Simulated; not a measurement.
**Trajectory cell Al48O72 of corundum Al2O3, uniform strain +0.6 %**

Wanted: trajectory, final structure and frontier levels (PBEsol, PBE and HSE06).

Method: density functional theory, PAW datasets, plane waves.

**1. Starting point**

120 atoms (48 Al, 72 O); a = 9.605 Å, b = 9.605 Å, c = 13.092 Å, α = 90.00°, β = 90.00°, γ = 120.00°. All atoms were shaken off their sites by about 0.02 Å along each axis.

The runs, in order: (2) PBEsol dynamics at the single k point (¼, ¼, ¼), on 1 × NVIDIA H100 80GB HBM3 with 4 threads of AMD EPYC 7R13; (3) PBE single point at the single k point (¼, ¼, ¼), on 1 × NVIDIA H100 80GB HBM3 with 4 threads of AMD EPYC 7R13; (4) HSE06 single point at the single k point (¼, ¼, ¼), on 1 × NVIDIA H100 80GB HBM3 with 4 threads of AMD EPYC 7R13.

**2. Langevin dynamics**

The input, in.yaml:

```yaml
accuracy: low
crystal:
  lattice:
    - [9.605149, 0.000000, 0.000000]
    - [-4.802575, 8.318303, 0.000000]
    - [0.000000, 0.000000, 13.091658]
  atoms:
    - { symbol: Al, position: [0.333333, 0.166550, 0.183888] }
    - { symbol: Al, position: [0.336110, 0.667081, 0.185153] }
    - { symbol: Al, position: [0.831576, 0.166059, 0.184925] }
    - { symbol: Al, position: [0.829316, 0.663219, 0.184594] }
    - { symbol: Al, position: [0.166440, 0.334883, 0.019870] }
    - { symbol: Al, position: [0.168685, 0.833793, 0.017660] }
    - { symbol: Al, position: [0.666033, 0.335297, 0.016754] }
    - { symbol: Al, position: [0.668294, 0.838215, 0.019369] }
    - { symbol: Al, position: [0.165486, 0.332995, 0.315926] }
    - { symbol: Al, position: [0.164228, 0.830102, 0.314848] }
    - { symbol: Al, position: [0.664824, 0.333259, 0.311083] }
    - { symbol: Al, position: [0.662897, 0.833854, 0.313609] }
    - { symbol: Al, position: [0.167373, 0.333959, 0.519370] }
    - { symbol: Al, position: [0.169979, 0.836345, 0.518956] }
    - { symbol: Al, position: [0.664700, 0.328144, 0.517397] }
    - { symbol: Al, position: [0.662138, 0.831753, 0.520778] }
    - { symbol: Al, position: [0.000953, 0.999221, 0.353371] }
    - { symbol: Al, position: [0.002967, 0.503135, 0.351319] }
    - { symbol: Al, position: [0.501778, 0.999410, 0.351424] }
    - { symbol: Al, position: [0.499841, 0.500820, 0.349407] }
    - { symbol: Al, position: [0.997425, 0.998000, 0.148635] }
    - { symbol: Al, position: [0.001136, 0.496733, 0.148701] }
    - { symbol: Al, position: [0.501520, 0.003144, 0.148469] }
    - { symbol: Al, position: [0.495073, 0.495528, 0.149028] }
    - { symbol: Al, position: [0.997590, 0.997048, 0.647011] }
    - { symbol: Al, position: [0.998311, 0.501989, 0.646584] }
    - { symbol: Al, position: [0.497504, 0.998410, 0.645715] }
    - { symbol: Al, position: [0.499807, 0.502060, 0.648320] }
    - { symbol: Al, position: [0.005114, 0.001827, 0.849447] }
    - { symbol: Al, position: [0.000043, 0.499536, 0.854563] }
    - { symbol: Al, position: [0.502182, 0.998406, 0.853579] }
    - { symbol: Al, position: [0.501609, 0.501979, 0.854462] }
    - { symbol: Al, position: [0.330434, 0.166939, 0.684890] }
    - { symbol: Al, position: [0.337972, 0.667780, 0.685601] }
    - { symbol: Al, position: [0.833472, 0.165186, 0.685186] }
    - { symbol: Al, position: [0.833737, 0.663735, 0.685605] }
    - { symbol: Al, position: [0.331840, 0.168545, 0.483935] }
    - { symbol: Al, position: [0.329822, 0.666480, 0.484476] }
    - { symbol: Al, position: [0.829589, 0.162529, 0.483201] }
    - { symbol: Al, position: [0.833711, 0.666514, 0.482243] }
    - { symbol: Al, position: [0.331960, 0.163878, 0.981087] }
    - { symbol: Al, position: [0.333107, 0.663785, 0.982199] }
    - { symbol: Al, position: [0.830315, 0.164648, 0.985457] }
    - { symbol: Al, position: [0.833701, 0.668500, 0.979899] }
    - { symbol: Al, position: [0.166052, 0.331657, 0.815647] }
    - { symbol: Al, position: [0.166731, 0.831196, 0.815791] }
    - { symbol: Al, position: [0.665756, 0.329635, 0.815624] }
    - { symbol: Al, position: [0.667823, 0.836941, 0.813214] }
    - { symbol: O, position: [0.153373, 0.999748, 0.248930] }
    - { symbol: O, position: [0.151561, 0.500885, 0.250403] }
    - { symbol: O, position: [0.653725, 0.002489, 0.249019] }
    - { symbol: O, position: [0.653388, 0.501267, 0.253011] }
    - { symbol: O, position: [0.329293, 0.007758, 0.085214] }
    - { symbol: O, position: [0.334590, 0.515188, 0.084953] }
    - { symbol: O, position: [0.828773, 0.013704, 0.080569] }
    - { symbol: O, position: [0.832556, 0.512333, 0.083396] }
    - { symbol: O, position: [0.995992, 0.151653, 0.247023] }
    - { symbol: O, position: [0.997593, 0.649314, 0.250303] }
    - { symbol: O, position: [0.497530, 0.153350, 0.248609] }
    - { symbol: O, position: [0.498742, 0.654291, 0.250504] }
    - { symbol: O, position: [0.345596, 0.344753, 0.251018] }
    - { symbol: O, position: [0.348282, 0.846510, 0.249201] }
    - { symbol: O, position: [0.848497, 0.348845, 0.252230] }
    - { symbol: O, position: [0.844684, 0.844377, 0.250010] }
    - { symbol: O, position: [0.181482, 0.164850, 0.083563] }
    - { symbol: O, position: [0.179426, 0.667511, 0.083357] }
    - { symbol: O, position: [0.679972, 0.166590, 0.083958] }
    - { symbol: O, position: [0.677881, 0.664667, 0.084221] }
    - { symbol: O, position: [0.179632, 0.012089, 0.582342] }
    - { symbol: O, position: [0.180058, 0.514143, 0.582721] }
    - { symbol: O, position: [0.679689, 0.017606, 0.583496] }
    - { symbol: O, position: [0.680133, 0.513045, 0.584150] }
    - { symbol: O, position: [0.168141, 0.183456, 0.420015] }
    - { symbol: O, position: [0.170753, 0.681101, 0.417580] }
    - { symbol: O, position: [0.664664, 0.178139, 0.415223] }
    - { symbol: O, position: [0.668779, 0.685951, 0.418258] }
    - { symbol: O, position: [0.017776, 0.335940, 0.418100] }
    - { symbol: O, position: [0.016755, 0.835197, 0.415844] }
    - { symbol: O, position: [0.516548, 0.334518, 0.414045] }
    - { symbol: O, position: [0.512962, 0.833581, 0.419108] }
    - { symbol: O, position: [0.013615, 0.178985, 0.917670] }
    - { symbol: O, position: [0.013835, 0.683910, 0.915528] }
    - { symbol: O, position: [0.515563, 0.179698, 0.917717] }
    - { symbol: O, position: [0.514914, 0.678231, 0.918391] }
    - { symbol: O, position: [0.001931, 0.348521, 0.748222] }
    - { symbol: O, position: [0.997039, 0.842851, 0.750207] }
    - { symbol: O, position: [0.499840, 0.348099, 0.750589] }
    - { symbol: O, position: [0.504394, 0.848537, 0.750245] }
    - { symbol: O, position: [0.487955, 0.318101, 0.083865] }
    - { symbol: O, position: [0.485384, 0.818410, 0.084427] }
    - { symbol: O, position: [0.985476, 0.318892, 0.082418] }
    - { symbol: O, position: [0.984407, 0.816837, 0.083978] }
    - { symbol: O, position: [0.488714, 0.167094, 0.583224] }
    - { symbol: O, position: [0.486560, 0.667758, 0.583960] }
    - { symbol: O, position: [0.984341, 0.165208, 0.580253] }
    - { symbol: O, position: [0.986196, 0.666029, 0.584544] }
    - { symbol: O, position: [0.337424, 0.321952, 0.583875] }
    - { symbol: O, position: [0.333309, 0.821938, 0.582046] }
    - { symbol: O, position: [0.831266, 0.322568, 0.587340] }
    - { symbol: O, position: [0.833093, 0.817089, 0.582898] }
    - { symbol: O, position: [0.316880, 0.489945, 0.417735] }
    - { symbol: O, position: [0.320474, 0.985313, 0.416359] }
    - { symbol: O, position: [0.821772, 0.485640, 0.417913] }
    - { symbol: O, position: [0.822006, 0.983888, 0.418454] }
    - { symbol: O, position: [0.319610, 0.328856, 0.915973] }
    - { symbol: O, position: [0.319785, 0.831669, 0.917833] }
    - { symbol: O, position: [0.819751, 0.334658, 0.918259] }
    - { symbol: O, position: [0.815921, 0.829820, 0.918356] }
    - { symbol: O, position: [0.344677, 0.001231, 0.750641] }
    - { symbol: O, position: [0.345633, 0.501907, 0.752305] }
    - { symbol: O, position: [0.844527, 0.998936, 0.749770] }
    - { symbol: O, position: [0.845476, 0.499126, 0.749760] }
    - { symbol: O, position: [0.154744, 0.153101, 0.749703] }
    - { symbol: O, position: [0.152456, 0.654180, 0.751446] }
    - { symbol: O, position: [0.654229, 0.153487, 0.747712] }
    - { symbol: O, position: [0.652851, 0.653224, 0.750785] }
    - { symbol: O, position: [0.167029, 0.486659, 0.916683] }
    - { symbol: O, position: [0.166388, 0.986082, 0.918388] }
    - { symbol: O, position: [0.667937, 0.486506, 0.915855] }
    - { symbol: O, position: [0.669062, 0.986997, 0.918100] }
  symmetry: { detect: false }
kpoints:
  mp_grid: { grid: [1, 1, 1], shift: [0.25, 0.25, 0.25] }
hamiltonian:
  xc: pbesol
scf:
  occupations: { method: fermi_dirac, width: 0.1 }
md:
  ensemble: nvt_langevin
  timestep: 2.5
  n_steps: 240
  temperature: 1200
  temperature_schedule: [{ n_steps: 120, end_temperature: 1200 }, { n_steps: 120, end_temperature: 1200 }]
  friction: 0.02
  initial_velocities: maxwell_boltzmann
  seed: 1
```

Started as:

```sh
> dft run in.yaml --threads 4 --pin off --max-ram 42750MiB --runs-dir r --events-out ev --progress --plain --backend cuda --devices 0, --max-vram 37GiB
```

The log of the run:

```text
Pseudopotentials: kind: paw
Functional definition: PBEsol
  exchange = pbesol_x
  correlation = pbesol_c
Crystal: 120 atoms, lattice volume = 1046.004 Å³
Basis set: ecut = 420 eV, 20389 PW (Γ), exchange–correlation on 144×144×180 points (8 copies of the dense FFT grid, shifted against one another)
Bands: 408, of which v1, the nominal top of the filled ones, is band 288 counted from 1 (287 counted from 0)
Symmetry: 1 space group operations
k-points: 1
Non-local potential: Al, projectors of the file, l = 0: 2, l = 1: 2, l = 2: 1
Non-local potential: O, projectors of the file, l = 0: 2, l = 1: 2, l = 2: 1
PAW form: soft (Blöchl's): semilocal exchange-correlation on the pseudo side does not see the compensation charge
PAW frozen core: Al, regenerated for the run's functional, and the local potential with it (the file was generated under x = pbe(κ = 0.804, μ = 0.2195149727645171), c = pbe(β = 0.06672455060314922))
PAW frozen core: O, regenerated for the run's functional, and the local potential with it (the file was generated under x = pbe(κ = 0.804, μ = 0.2195149727645171), c = pbe(β = 0.06672455060314922))
PAW one-centre angular grid: Al, 110 points (default); XC on 64 Gauss nodes
PAW one-centre angular grid: O, 110 points (default); XC on 64 Gauss nodes
Initial density: superposition of atomic densities (neutral atoms: chi_scale 0, normalization atom), corrected by the library's trained network
Initial wavefunctions: pseudopotential atomic-orbital guess
Functional: x = pbesol(κ = 0.804, μ = 0.12345679012345678), c = pbesol(β = 0.046)
SCF iter   1: F=—  HF=-65745.555082 eV  |F-HF|=—  |Δ(HF+E_count)|=         —  Δρ=1.60e-2  dr2=2.05e0  ethr=1.77e-3  ⟨swp⟩=6.0  Hψ=1828  notcnv=0  defer=74
preconditioner: auto → Resta (q_TF=auto, 2.470 Å⁻¹)  ε∞=3.6  [insulator: Δε(μ)=6.701 eV  Ē_g=17.042 eV  σ=0.100 eV  W_gap=1.00  n_scr=286 (ndim 8)  ℏωp=27.6 eV  f_vac=0.000  D(μ)=0.00/eV (n_scr^D=0)  ε∞_Penn≈3.6]
SCF iter   2: F=—  HF=-65744.926755 eV  |F-HF|=—  |Δ(HF+E_count)|=   6.28e-1  Δρ=2.10e-3  dr2=2.08e-2  ethr=3.56e-4  ⟨swp⟩=2.0  Hψ=660  notcnv=0  defer=113
[... 4 lines of SCF cycles left out ...]
SCF iter   7: F=—  HF=-65744.932742 eV  |F-HF|=—  |Δ(HF+E_count)|=   1.03e-6  Δρ=5.79e-6  dr2=2.92e-7  ethr=1.74e-11  ⟨swp⟩=4.0  Hψ=1204  notcnv=0
SCF iter   8: F=-65744.932742 eV  HF=-65744.932742 eV  |F-HF|=5.71e-8  |Δ(HF+E_count)|=   3.47e-8  Δρ=3.29e-6  dr2=8.69e-8  ethr=1.74e-11  ⟨swp⟩=4.0  Hψ=1155  notcnv=0
SCF 1 converged in 8 iterations: F = -65744.932742 eV  dr2 = 8.69e-8
md step     0: t =     0.00 fs  T =  1190.0 K (target 1200.0 K)  F+E_penalty+E_count = -65744.93274159 eV  E_kin = 18.458328 eV  (8 SCF iters)
[... from here on, the SCF cycles and remarks between the steps are left out, and one step in 5 is shown ...]
md step     1: t =     2.50 fs  T =  1160.9 K (target 1200.0 K)  F+E_penalty+E_count = -65743.96127336 eV  E_kin = 18.007642 eV  (8 SCF iters)
md step     4: t =    10.00 fs  T =   711.7 K (target 1200.0 K)  F+E_penalty+E_count = -65734.69192030 eV  E_kin = 11.039189 eV  (8 SCF iters)
md step     9: t =    22.50 fs  T =   829.9 K (target 1200.0 K)  F+E_penalty+E_count = -65731.01761277 eV  E_kin = 12.872476 eV  (7 SCF iters)
md step    14: t =    35.00 fs  T =   764.8 K (target 1200.0 K)  F+E_penalty+E_count = -65729.06313080 eV  E_kin = 11.862412 eV  (7 SCF iters)
md step    19: t =    47.50 fs  T =  1020.3 K (target 1200.0 K)  F+E_penalty+E_count = -65732.31452139 eV  E_kin = 15.825853 eV  (7 SCF iters)
md step    24: t =    60.00 fs  T =  1026.3 K (target 1200.0 K)  F+E_penalty+E_count = -65730.71272772 eV  E_kin = 15.918848 eV  (7 SCF iters)
md step    29: t =    72.50 fs  T =  1104.3 K (target 1200.0 K)  F+E_penalty+E_count = -65729.21315159 eV  E_kin = 17.128579 eV  (7 SCF iters)
md step    34: t =    85.00 fs  T =  1106.7 K (target 1200.0 K)  F+E_penalty+E_count = -65728.70578690 eV  E_kin = 17.166377 eV  (6 SCF iters)
md step    39: t =    97.50 fs  T =  1245.8 K (target 1200.0 K)  F+E_penalty+E_count = -65731.10969525 eV  E_kin = 19.323598 eV  (7 SCF iters)
md step    44: t =   110.00 fs  T =  1134.3 K (target 1200.0 K)  F+E_penalty+E_count = -65729.39802016 eV  E_kin = 17.593625 eV  (7 SCF iters)
md step    49: t =   122.50 fs  T =  1031.8 K (target 1200.0 K)  F+E_penalty+E_count = -65728.35155067 eV  E_kin = 16.004107 eV  (6 SCF iters)
md step    54: t =   135.00 fs  T =  1062.8 K (target 1200.0 K)  F+E_penalty+E_count = -65728.43488842 eV  E_kin = 16.485040 eV  (6 SCF iters)
md step    59: t =   147.50 fs  T =  1244.2 K (target 1200.0 K)  F+E_penalty+E_count = -65728.68671595 eV  E_kin = 19.299223 eV  (7 SCF iters)
md step    64: t =   160.00 fs  T =  1129.8 K (target 1200.0 K)  F+E_penalty+E_count = -65727.02636144 eV  E_kin = 17.524484 eV  (7 SCF iters)
md step    69: t =   172.50 fs  T =  1128.9 K (target 1200.0 K)  F+E_penalty+E_count = -65728.51025759 eV  E_kin = 17.510675 eV  (7 SCF iters)
md step    74: t =   185.00 fs  T =  1209.1 K (target 1200.0 K)  F+E_penalty+E_count = -65728.26037110 eV  E_kin = 18.753853 eV  (7 SCF iters)
md step    79: t =   197.50 fs  T =  1128.5 K (target 1200.0 K)  F+E_penalty+E_count = -65727.92103109 eV  E_kin = 17.504235 eV  (6 SCF iters)
md step    84: t =   210.00 fs  T =  1179.0 K (target 1200.0 K)  F+E_penalty+E_count = -65726.60815925 eV  E_kin = 18.287718 eV  (7 SCF iters)
md step    89: t =   222.50 fs  T =  1307.5 K (target 1200.0 K)  F+E_penalty+E_count = -65725.49526893 eV  E_kin = 20.281086 eV  (7 SCF iters)
md step    94: t =   235.00 fs  T =  1204.3 K (target 1200.0 K)  F+E_penalty+E_count = -65724.83162126 eV  E_kin = 18.679621 eV  (7 SCF iters)
md step    99: t =   247.50 fs  T =  1281.5 K (target 1200.0 K)  F+E_penalty+E_count = -65727.34663197 eV  E_kin = 19.877352 eV  (7 SCF iters)
md step   104: t =   260.00 fs  T =  1230.3 K (target 1200.0 K)  F+E_penalty+E_count = -65727.09665167 eV  E_kin = 19.082683 eV  (7 SCF iters)
md step   109: t =   272.50 fs  T =  1229.8 K (target 1200.0 K)  F+E_penalty+E_count = -65727.16293646 eV  E_kin = 19.075761 eV  (8 SCF iters)
md step   114: t =   285.00 fs  T =  1168.0 K (target 1200.0 K)  F+E_penalty+E_count = -65728.63255352 eV  E_kin = 18.117195 eV  (7 SCF iters)
md step   119: t =   297.50 fs  T =  1061.8 K (target 1200.0 K)  F+E_penalty+E_count = -65727.07888495 eV  E_kin = 16.470118 eV  (7 SCF iters)
md step   124: t =   310.00 fs  T =  1265.6 K (target 1200.0 K)  F+E_penalty+E_count = -65728.88484990 eV  E_kin = 19.630383 eV  (6 SCF iters)
md step   129: t =   322.50 fs  T =  1105.3 K (target 1200.0 K)  F+E_penalty+E_count = -65727.63874708 eV  E_kin = 17.143840 eV  (7 SCF iters)
md step   134: t =   335.00 fs  T =  1121.9 K (target 1200.0 K)  F+E_penalty+E_count = -65727.21409454 eV  E_kin = 17.402130 eV  (7 SCF iters)
md step   139: t =   347.50 fs  T =  1215.1 K (target 1200.0 K)  F+E_penalty+E_count = -65728.08144710 eV  E_kin = 18.848196 eV  (7 SCF iters)
md step   144: t =   360.00 fs  T =  1096.5 K (target 1200.0 K)  F+E_penalty+E_count = -65725.52040536 eV  E_kin = 17.007676 eV  (7 SCF iters)
md step   149: t =   372.50 fs  T =  1218.0 K (target 1200.0 K)  F+E_penalty+E_count = -65726.45091299 eV  E_kin = 18.892062 eV  (7 SCF iters)
md step   154: t =   385.00 fs  T =  1201.2 K (target 1200.0 K)  F+E_penalty+E_count = -65724.85558678 eV  E_kin = 18.631711 eV  (8 SCF iters)
md step   159: t =   397.50 fs  T =  1086.0 K (target 1200.0 K)  F+E_penalty+E_count = -65725.29399736 eV  E_kin = 16.844525 eV  (7 SCF iters)
md step   164: t =   410.00 fs  T =  1272.3 K (target 1200.0 K)  F+E_penalty+E_count = -65727.50404157 eV  E_kin = 19.735201 eV  (7 SCF iters)
md step   169: t =   422.50 fs  T =  1313.6 K (target 1200.0 K)  F+E_penalty+E_count = -65728.05278452 eV  E_kin = 20.375867 eV  (7 SCF iters)
md step   174: t =   435.00 fs  T =  1131.8 K (target 1200.0 K)  F+E_penalty+E_count = -65726.53296609 eV  E_kin = 17.555382 eV  (7 SCF iters)
md step   179: t =   447.50 fs  T =  1144.9 K (target 1200.0 K)  F+E_penalty+E_count = -65727.27216438 eV  E_kin = 17.758984 eV  (7 SCF iters)
md step   184: t =   460.00 fs  T =  1143.0 K (target 1200.0 K)  F+E_penalty+E_count = -65728.00457524 eV  E_kin = 17.729598 eV  (7 SCF iters)
md step   189: t =   472.50 fs  T =  1148.0 K (target 1200.0 K)  F+E_penalty+E_count = -65728.74009702 eV  E_kin = 17.807413 eV  (7 SCF iters)
md step   194: t =   485.00 fs  T =  1324.3 K (target 1200.0 K)  F+E_penalty+E_count = -65729.33580500 eV  E_kin = 20.541261 eV  (7 SCF iters)
md step   199: t =   497.50 fs  T =  1046.8 K (target 1200.0 K)  F+E_penalty+E_count = -65725.95099787 eV  E_kin = 16.236788 eV  (6 SCF iters)
md step   204: t =   510.00 fs  T =  1181.6 K (target 1200.0 K)  F+E_penalty+E_count = -65726.94190807 eV  E_kin = 18.327344 eV  (7 SCF iters)
md step   209: t =   522.50 fs  T =  1163.6 K (target 1200.0 K)  F+E_penalty+E_count = -65727.21102756 eV  E_kin = 18.048394 eV  (7 SCF iters)
md step   214: t =   535.00 fs  T =  1050.3 K (target 1200.0 K)  F+E_penalty+E_count = -65726.57653302 eV  E_kin = 16.291278 eV  (7 SCF iters)
md step   219: t =   547.50 fs  T =  1160.7 K (target 1200.0 K)  F+E_penalty+E_count = -65729.64994934 eV  E_kin = 18.004344 eV  (7 SCF iters)
md step   224: t =   560.00 fs  T =  1154.3 K (target 1200.0 K)  F+E_penalty+E_count = -65728.74835261 eV  E_kin = 17.904287 eV  (8 SCF iters)
md step   229: t =   572.50 fs  T =  1190.8 K (target 1200.0 K)  F+E_penalty+E_count = -65727.28057458 eV  E_kin = 18.471381 eV  (7 SCF iters)
md step   234: t =   585.00 fs  T =  1257.3 K (target 1200.0 K)  F+E_penalty+E_count = -65727.26392115 eV  E_kin = 19.502055 eV  (7 SCF iters)
md step   239: t =   597.50 fs  T =  1281.2 K (target 1200.0 K)  F+E_penalty+E_count = -65726.83553042 eV  E_kin = 19.872841 eV  (7 SCF iters)
md step   240: t =   600.00 fs  T =  1294.6 K (target 1200.0 K)  F+E_penalty+E_count = -65726.13664792 eV  E_kin = 20.080715 eV  (8 SCF iters)
SCF converged after 8 iterations
Free energy (F): -65726.136648 eV
Harris-Foulkes:  -65726.136648 eV  (|F-HF|=2.69e-8)
Internal energy: -65726.136648 eV  (E = F + TS)
E sigma→0 (E₀):  -65726.136648 eV
Fermi energy:    10.738417 eV
--- Per-component energies (eV) ---
  E_band       = 606.091245
  E_kinetic    = 14122.298745
  E_local      = -24277.697002  (includes V_loc(G=0)·N_el)
  E_nonlocal   = 3925.926215
  E_hartree    = 8966.384784
  E_xc         = -7263.109209
  E_vxc        = -8301.557239  (∫ρ·V_xc dr)
  E_paw        = -32840.973526  (= ΣΔE_a)
  E_vpaw       = -2795.829009  (= ΣTr[D̂ρ^β])
  E_aug_tail   = 0.181115  (compensation charges beyond the density's cutoff)
  E_ewald      = -28362.607173
  E_core_change = 3.459403  (= ΣΔE_core)
  E_smearing   = -0.000000  (= −TS)
  E_closure    = -0.000000  (closes the sum)
  Σ components = -65726.136648   (vs F -65726.136648, Δ=0.00e0)
--- Forces (eV/Å), atoms counted from 1 ---
  atom   1  Al    -0.04636381     2.22657123    -0.58458063
  atom   2  Al     0.45341547    -1.05541877     1.15686621
[... 1 atom left out ...]
  atom   4  Al    -1.15127113     2.98120106     2.59763545
[... 24 atoms left out ...]
  atom  29  Al    -2.14399400    -1.31926154     2.57898437
[... 21 atoms left out ...]
  atom  51  O     -3.02571274     1.95379660    -0.10206765
[... 1 atom left out ...]
  atom  53  O      0.20001665    -3.31039130    -2.35596358
[... 8 atoms left out ...]
  atom  62  O      4.04906452     0.76606484    -1.85938455
[... 31 atoms left out ...]
  atom  94  O      1.91705908    -0.17692331    -3.13802120
[... 2 atoms left out ...]
  atom  97  O      5.34592888     0.16275042     3.46805078
[... 14 atoms left out ...]
  atom 112  O      1.46144973     3.06458613    -1.82923490
[... 8 atoms left out ...]
  max |Σ_I F_I| component: 1.09e-5 eV/Å
--- MD trajectory: 240 steps, t = 0.0 → 600.0 fs ---
  final state: T = 1294.6 K   F+E_penalty+E_count = -65726.13664792 eV   E_kin = 20.080715 eV
```

Run time: 15 min. Hardware: 1 × NVIDIA H100 80GB HBM3 with 4 threads of AMD EPYC 7R13, shared host; peak host memory 1.7 GiB.

Temperature and potential energy along the run:

| step | time (fs) | T (K) | potential energy change (meV/atom) |
| --- | --- | --- | --- |
| 0 | 0 | 1190 | 0 |
| 15 | 38 | 814 | 129 |
| 30 | 75 | 1041 | 136 |
| 45 | 112 | 1095 | 133 |
| 60 | 150 | 1285 | 139 |
| 75 | 188 | 1179 | 139 |
| 90 | 225 | 1201 | 170 |
| 105 | 262 | 1214 | 150 |
| 120 | 300 | 1054 | 149 |
| 135 | 338 | 1143 | 142 |
| 150 | 375 | 1180 | 161 |
| 165 | 412 | 1338 | 141 |
| 180 | 450 | 1192 | 142 |
| 195 | 488 | 1288 | 132 |
| 210 | 525 | 1157 | 151 |
| 225 | 562 | 1191 | 135 |
| 240 | 600 | 1295 | 157 |

Median shift from start to end (nearest image): Al 0.20 Å, O 0.21 Å.

Pair distribution of the last frame, all pairs:

```tsv
r (Å)	g(r)
1.05	0.00
1.25	0.00
1.45	0.00
1.65	0.13
1.85	2.70
2.05	1.40
2.25	0.27
2.45	0.54
2.65	1.65
2.85	1.38
3.05	0.48
3.25	1.03
3.45	1.10
3.75	0.97
3.95	0.75
4.15	0.69
4.35	1.11
4.55	1.36
4.75	1.17
4.95	1.04
5.15	1.09
5.35	1.02
5.55	0.87
5.75	0.97
5.95	0.96
```

(Continued in part 2 of 3.)
